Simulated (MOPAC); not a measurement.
**AM1 run of MgBrCl (SMILES [Cl][Mg][Br])**

Aim: the vertical ionisation energy of MgBrCl at AM1, from 2 runs. 

The results are computed with MOPAC 23.2.5.

5 further runs of the same task are left out: 5 set aside as unsound or not needed.

## Step 1: The molecule

MgBrCl has 3 atoms, charge 0, and is taken as a singlet. As SMILES, `[Cl][Mg][Br]`. The shape was relaxed beforehand at AM1.

Bond lengths: Cl1–Mg2 2.176 Å, Mg2–Br3 2.329 Å. Angles: Cl1–Mg2–Br3 180.0°.

## Step 2: The harmonic vibrations at AM1

brclmg.mop

```
AM1 FORCE THERMO(200,600,200) THREADS=1 AUX(PRECISION=6)
BrClMg

Cl 0.871911 1 1.915813 1 0.670722 1
Mg 0.024706 1 0.022419 1 0.013046 1
Br -0.882240 1 -2.003980 1 -0.691092 1
```

On the command line:

```console
$ mopac brclmg.mop
```

brclmg.out:

```text
MOPAC v23.2.5
AM1 CALCULATION RESULTS
[...]
           Empirical Formula: Cl Mg Br  =     3 atoms
      MOLECULAR POINT GROUP   :   C*v
[...]
 DIPOLE           X         Y         Z       TOTAL
 POINT-CHG.     0.546    -0.000     0.000     0.546
 HYBRID        -0.731    -0.000     0.000     0.731
 SUM           -0.184    -0.001     0.000     0.184
          GRADIENT NORM =   0.02233
[...]
          ZERO POINT ENERGY       1.494 KCAL/MOL
[...]
 FREQUENCY            88.69         Cl1 -- Mg2         +54.9% ( 94.3%)      0.0%
[...]
 FREQUENCY           267.77         Mg2 -- Br3         +58.1% ( 81.2%)    100.0%
[...]
 FREQUENCY           600.23         Cl1 -- Mg2         +56.0% ( 95.4%)    100.0%
[...]
   TEMP. (K)   PARTITION FUNCTION   H.O.F.    ENTHALPY  HEAT CAPACITY ENTROPY
                                   KCAL/MOL   CAL/MOLE    CAL/K/MOL  CAL/K/MOL
 298.00  VIB.     0.1202D+02                  1338.6395     6.6770     9.4340
         ROT.     0.6344D+04                   592.1869     1.9872    19.3857
         INT.     0.7628D+05                  1930.8264     8.6642    28.8196
         TRA.     0.1596D+28                  1480.4672     4.9680    40.7115
         TOT.                      -76.024    3411.2935    13.6322    69.5312
 200.00  VIB.     0.5333D+01                   721.8227     5.8214     6.9354
         ROT.     0.4258D+04                   397.4409     1.9872    18.5932
[...]
           FORCE CONSTANT IN CARTESIAN COORDINATES (Millidynes/A)
    ATOM   CHEMICAL       X               Y               Z
   NUMBER   SYMBOL  FORCE CONSTANT  FORCE CONSTANT  FORCE CONSTANT
      1      Cl        2.116391        0.024322        0.024322
      2      Mg        4.099282        0.089878        0.089878
      3      Br        2.090239        0.021777        0.021777
[...]
 * JOB ENDED NORMALLY *
[...]
```

Run time: 0.06 s. Hardware: 1 thread of Intel Xeon 6975P-C (Granite Rapids), shared host.

## Step 3: The doublet cation: the energy at AM1

job.mop

```
AM1 DISP UHF CHARGE=1 1SCF THREADS=1 AUX(PRECISION=6)
BrClMg, AM1

Cl     0.871911 1     1.915813 1     0.670722 1
Mg     0.024706 1     0.022419 1     0.013046 1
Br    -0.882240 1    -2.003980 1    -0.691092 1
```

On the command line:

```console
$ mopac job.mop
```

job.out:

```text
MOPAC v23.2.5
AM1 CALCULATION RESULTS
[...]
           Empirical Formula: Cl Mg Br  =     3 atoms
      MOLECULAR POINT GROUP   :   C*v
[...]
     SCF FIELD WAS ACHIEVED
[...]
                              SUM =        164.87090 KCAL/MOL = FINAL HEAT OF FORMATION
          TOTAL ENERGY            =       -743.95295 EV
          ELECTRONIC ENERGY       =      -1050.48979 EV
          CORE-CORE REPULSION     =        306.53684 EV
          COSMO AREA              =        112.91 SQUARE ANGSTROMS
          COSMO VOLUME            =         95.17 CUBIC ANGSTROMS
          IONIZATION POTENTIAL    =         15.830925 EV
          ALPHA SOMO LUMO (EV)    =        -15.935 -7.204
          BETA  SOMO LUMO (EV)    =        -15.831 -9.974
          NO. OF ALPHA ELECTRONS  =          8
          NO. OF BETA  ELECTRONS  =          7
          MOLECULAR WEIGHT        =        139.6620         POINT GROUP:  C*v
[...]
                             CARTESIAN COORDINATES
   1   Cl        0.871911000     1.915813000     0.670722000
   2   Mg        0.024706000     0.022419000     0.013046000
   3   Br       -0.882240000    -2.003980000    -0.691092000
           Empirical Formula: Cl Mg Br  =     3 atoms
      MOLECULAR POINT GROUP   :   C*v
[...]
              NET ATOMIC CHARGES AND DIPOLE CONTRIBUTIONS
  ATOM NO.   TYPE          CHARGE      No. of ELECS.   s-Pop       p-Pop
    1         Cl          -0.242714        7.2427     1.97173     5.27098
    2         Mg           0.863542        1.1365     0.47086     0.66560
    3         Br           0.379172        6.6208     1.94993     4.67090
 DIPOLE           X         Y         Z       TOTAL
 POINT-CHG.    -1.180    -2.638    -0.916     3.032
 HYBRID        -0.250    -0.560    -0.194     0.643
 SUM           -1.430    -3.197    -1.110     3.674
[...]
                    (S**2)  =    0.752261
[...]
 * JOB ENDED NORMALLY *
[...]
```

It took 0.02 s on 1 thread of Intel Xeon 6975P-C (Granite Rapids), shared host.

## Step 4: Summary of results

At AM1:

| quantity | value |
| --- | --- |
| run 2, AM1: heat of formation | -76.0 kcal/mol |
| doublet cation: total energy | -27.33977 Eh |
| doublet cation: HOMO energy (over α and β) | -15.83 eV |
| doublet cation: LUMO energy (over α and β) | -9.97 eV |
| doublet cation: heat of formation | 164.9 kcal/mol |
| doublet cation: ⟨S²⟩ | 0.752 |
| vertical ionisation energy (to the doublet cation) | 10.446 eV |

What this shows: The vertical ionisation energy comes to 10.45 eV (1008 kJ/mol).
